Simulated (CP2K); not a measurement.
# ZrCl4 (zirconium tetrachloride) at BLYP-D3(BJ)/DZVP-MOLOPT-SR-GTH (core potential)

Aim: the vertical singlet–triplet gap of ZrCl4 (zirconium tetrachloride) at BLYP-D3(BJ)/DZVP-MOLOPT-SR-GTH (core potential), from 2 runs. 

The results are computed with CP2K 2026.2.

1 further run of the same task is left out (set aside as unsound or not needed).

## (1) Starting point

The species is ZrCl4 (5 atoms), meant as a singlet with charge 0. As SMILES, `Cl[Zr](Cl)(Cl)Cl`. The coordinates come from a PBE0-D4/def2-TZVP relaxation.

Bond lengths: Cl1–Zr2 2.316 Å, Zr2–Cl3 2.316 Å, Zr2–Cl4 2.316 Å, Zr2–Cl5 2.316 Å. Angles: Cl1–Zr2–Cl3 109.5°, Cl1–Zr2–Cl4 109.5°, Cl1–Zr2–Cl5 109.5°, Cl3–Zr2–Cl4 109.5°, Cl3–Zr2–Cl5 109.5°, Cl4–Zr2–Cl5 109.5°.

## (2) The energy at BLYP-D3(BJ)/DZVP-MOLOPT-SR-GTH (core potential)

molecule.xyz reads:

```xyz
5

Cl    -0.109970    -0.230800     2.301810
Zr     0.000020     0.000000    -0.000020
Cl     1.545400    -1.499220    -0.853260
Cl    -2.081750    -0.430080    -0.919260
Cl     0.646280     2.160110    -0.529270
```

gas.inp reads:

```
&GLOBAL
    PROJECT gas
    RUN_TYPE ENERGY
    PRINT_LEVEL MEDIUM
&END
&FORCE_EVAL
    METHOD QS
    &DFT
        BASIS_SET_FILE_NAME BASIS_MOLOPT
        POTENTIAL_FILE_NAME GTH_POTENTIALS
        CHARGE 0
        MULTIPLICITY 1
        &QS
            METHOD GPW
            EPS_DEFAULT 1.0E-10
        &END
        &MGRID
            CUTOFF 400
            REL_CUTOFF 50
            NGRIDS 4
        &END
        &POISSON
            PERIODIC NONE
            POISSON_SOLVER MULTIPOLE
        &END
        &SCF
            SCF_GUESS ATOMIC
            EPS_SCF 1.0E-06
            MAX_SCF 50
            &OT ON
                MINIMIZER DIIS
                PRECONDITIONER FULL_SINGLE_INVERSE
            &END
            &OUTER_SCF
                EPS_SCF 1.0E-06
                MAX_SCF 8
            &END
        &END
        &XC
            &XC_FUNCTIONAL BLYP
            &END
            &VDW_POTENTIAL
                POTENTIAL_TYPE PAIR_POTENTIAL
                &PAIR_POTENTIAL
                    TYPE DFTD3(BJ)
                    PARAMETER_FILE_NAME dftd3.dat
                    REFERENCE_FUNCTIONAL BLYP
                    R_CUTOFF 15
                &END
            &END
        &END
        &PRINT
            &MOMENTS
                PERIODIC F
                REFERENCE COM
                MAX_MOMENT 1
            &END
            &MO_CUBES
                NLUMO 1
                NHOMO -1
                WRITE_CUBE F
            &END
            &HIRSHFELD OFF
            &END
        &END
    &END
    &SUBSYS
        &CELL
            ABC [angstrom] 10.6 10.7 10.2
            PERIODIC NONE
        &END
        &TOPOLOGY
            COORD_FILE_NAME molecule.xyz
            COORD_FILE_FORMAT XYZ
            &CENTER_COORDINATES
            &END
        &END
        &KIND Cl
            BASIS_SET DZVP-MOLOPT-SR-GTH-q7
            POTENTIAL GTH-BLYP-q7
        &END
        &KIND Zr
            BASIS_SET DZVP-MOLOPT-SR-GTH-q12
            POTENTIAL GTH-BLYP-q12
        &END
    &END
&END
```

Started as:

```sh
$ OMP_NUM_THREADS=1 cp2k.psmp -i gas.inp -o gas.out
```

Standard output:

```text
CP2K| version string:                                       CP2K version 2026.2
[...]
 GLOBAL| Method name                                                        CP2K
[...]
 GLOBAL| Run type                                                         ENERGY
[...]
 DFT| Spin restricted Kohn-Sham (RKS) calculation                            RKS
 DFT| Multiplicity                                                             1
[...]
 DFT| Charge                                                                   0
[...]
 FUNCTIONAL| BECKE88:
 FUNCTIONAL| LYP:
[...]
 QS| Method:                                                                 GPW
[...]
 QS| Density cutoff [a.u.]:                                                200.0
[...]
 QS| Relative density cutoff [a.u.]:                                        25.0
[...]
                             - Atoms:                                          5
[...]
                             - Spherical basis functions:                     78
[...]
 Number of electrons:                                                         40
[...]
     1 OT DIIS     0.80E-01    1.3     0.12963935      -105.3522147371 -1.05E+02
[...]
    37 OT DIIS     0.80E-01    1.6     0.00000082      -107.0557160751 -2.03E-10
  *** SCF run converged in    37 steps ***
[...]
  Overlap energy of the core charge distribution:               0.00000000017384
  Self energy of the core charge distribution:               -221.28411377550302
  Core Hamiltonian energy:                                     50.21912979979442
  Hartree energy:                                              81.42543760048098
  Exchange-correlation energy:                                -17.39750034064410
  Dispersion energy:                                           -0.01866935937485
  Total energy:                                              -107.05571607507272
[...]
                     Mulliken Population Analysis
 #  Atom  Element  Kind  Atomic population                           Net charge
       1     Cl       1          7.174647                             -0.174647
       2     Zr       2         11.294999                              0.705001
       3     Cl       1          7.178070                             -0.178070
       4     Cl       1          7.176418                             -0.176418
       5     Cl       1          7.175866                             -0.175866
 # Total charge                             40.000000                  0.000000
[...]
  Dipole moment [Debye]
    X= -0.1377346E-01 Y=  0.1767889E-01 Z=  0.2819558E-01  Total=      0.0360172
[...]
 HOMO - LUMO gap [eV] :    4.780539
 ENERGY| Total FORCE_EVAL ( QS ) energy [hartree]           -107.055716075072723
[...]
```

Wall time 56 s (1 thread of Arm Neoverse V1, shared host); peak memory 0.9 GiB.

## (3) The triplet at the same level

gas.inp reads:

```
&global
    project gas
    run_type ENERGY
    print_level MEDIUM
&end
&force_eval
    method QUICKSTEP
    &dft
        basis_set_file_name BASIS_MOLOPT
        potential_file_name GTH_POTENTIALS
        multiplicity 3
        uks T
        &qs
            method GPW
            eps_default 1.0E-10
        &end
        &mgrid
            cutoff 400
            rel_cutoff 50
            ngrids 4
        &end
        &poisson
            periodic NONE
            poisson_solver MULTIPOLE
        &end
        &scf
            scf_guess ATOMIC
            eps_scf 1.0E-06
            max_scf 30
            &ot
                minimizer CG
                preconditioner FULL_ALL
            &end
            &outer_scf
                eps_scf 1.0E-06
                max_scf 8
            &end
        &end
        &xc
            &xc_functional BLYP
            &end
            &vdw_potential
                potential_type PAIR_POTENTIAL
                &pair_potential
                    type DFTD3(BJ)
                    parameter_file_name dftd3.dat
                    reference_functional BLYP
                    r_cutoff 15
                &end
            &end
        &end
        &print
            &moments
                periodic F
                reference COM
                max_moment 1
            &end
            &mo_cubes
                nlumo 1
                nhomo -1
                write_cube F
            &end
            &hirshfeld OFF
            &end
        &end
    &end
    &subsys
        &cell
            abc 10.6 10.7 10.2
            periodic NONE
        &end
        &coord
            SCALED T
            Cl   0.51492500   0.44754720   0.65789559
            Zr   0.52530142   0.46911729   0.43222598
            Cl   0.67109198   0.32900327   0.34857500
            Cl   0.32890802   0.42892290   0.34210441
            Cl   0.58626934   0.67099673   0.38033873
        &end
        &kind Cl
            basis_set DZVP-MOLOPT-SR-GTH-q7
            potential GTH-BLYP-q7
        &end
        &kind Zr
            basis_set DZVP-MOLOPT-SR-GTH-q12
            potential GTH-BLYP-q12
        &end
    &end
&end
```

Started as:

```sh
$ OMP_NUM_THREADS=1 cp2k.psmp -i gas.inp -o gas.out
```

Standard output:

```text
CP2K| version string:                                       CP2K version 2026.2
[...]
 GLOBAL| Method name                                                        CP2K
[...]
 GLOBAL| Run type                                                         ENERGY
[...]
 DFT| Spin unrestricted (spin-polarized) Kohn-Sham calculation               UKS
 DFT| Multiplicity                                                             3
[...]
 DFT| Charge                                                                   0
[...]
 FUNCTIONAL| BECKE88:
 FUNCTIONAL| LYP:
[...]
 QS| Method:                                                                 GPW
[...]
 QS| Density cutoff [a.u.]:                                                200.0
[...]
 QS| Relative density cutoff [a.u.]:                                        25.0
[...]
                             - Atoms:                                          5
[...]
                             - Spherical basis functions:                     78
[...]
 Number of electrons:                                                         21
[...]
     1 OT CG       0.15E+00    2.7     0.05698225      -105.5073309865 -1.06E+02
[...]
    17 OT CG       0.68E+00    3.4     0.00000097      -106.8738863131 -1.08E-09
  *** SCF run converged in    17 steps ***
[...]
  Overlap energy of the core charge distribution:               0.00000000017384
  Self energy of the core charge distribution:               -221.28411377550302
  Core Hamiltonian energy:                                     50.73106128641029
  Hartree energy:                                              81.16693598296399
  Exchange-correlation energy:                                -17.46910044776811
  Dispersion energy:                                           -0.01866935936051
  Total energy:                                              -106.87388631308350
[...]
                     Mulliken Population Analysis
 #  Atom  Element  Kind  Atomic population (alpha,beta) Net charge  Spin moment
       1     Cl       1         3.715220     3.423557    -0.138777     0.291663
       2     Zr       2         6.140010     5.296726     0.563264     0.843283
       3     Cl       1         3.714762     3.428387    -0.143149     0.286375
       4     Cl       1         3.714850     3.426333    -0.141183     0.288516
       5     Cl       1         3.715158     3.424996    -0.140155     0.290162
 # Total charge and spin       21.000000    19.000000    -0.000000     2.000000
[...]
  Dipole moment [Debye]
    X= -0.1465031E-01 Y=  0.2434043E-01 Z=  0.3516902E-01  Total=      0.0452100
[...]
 HOMO - LUMO gap [eV] :    0.089215
 ENERGY| Total FORCE_EVAL ( QS ) energy [hartree]           -106.873886313083503
[...]
```

Run time: 3.8 min. Hardware: 1 thread of Arm Neoverse V1, shared host; peak memory 1.1 GiB.

## (4) What came out

At BLYP-D3(BJ)/DZVP-MOLOPT-SR-GTH (core potential):

| quantity | value |
| --- | --- |
| singlet: total energy | -107.05572 Eh |
| singlet: dipole moment | 0.04 D |
| singlet: HOMO energy | -8.04 eV |
| singlet: LUMO energy | -3.26 eV |
| singlet: HOMO–LUMO gap | 4.78 eV |
| singlet: dispersion energy | -49.02 kJ/mol |
| triplet: total energy | -106.87389 Eh |
| triplet: dipole moment | 0.05 D |
| triplet: HOMO energy (highest over α and β) | -2.63 eV |
| triplet: dispersion energy | -49.02 kJ/mol |
| triplet: ⟨S²⟩ | 2.003 |
| vertical energy of the triplet above the singlet | 4.948 eV |

**Reading.** At this shape the triplet lies 4.95 eV (477 kJ/mol) above the singlet.
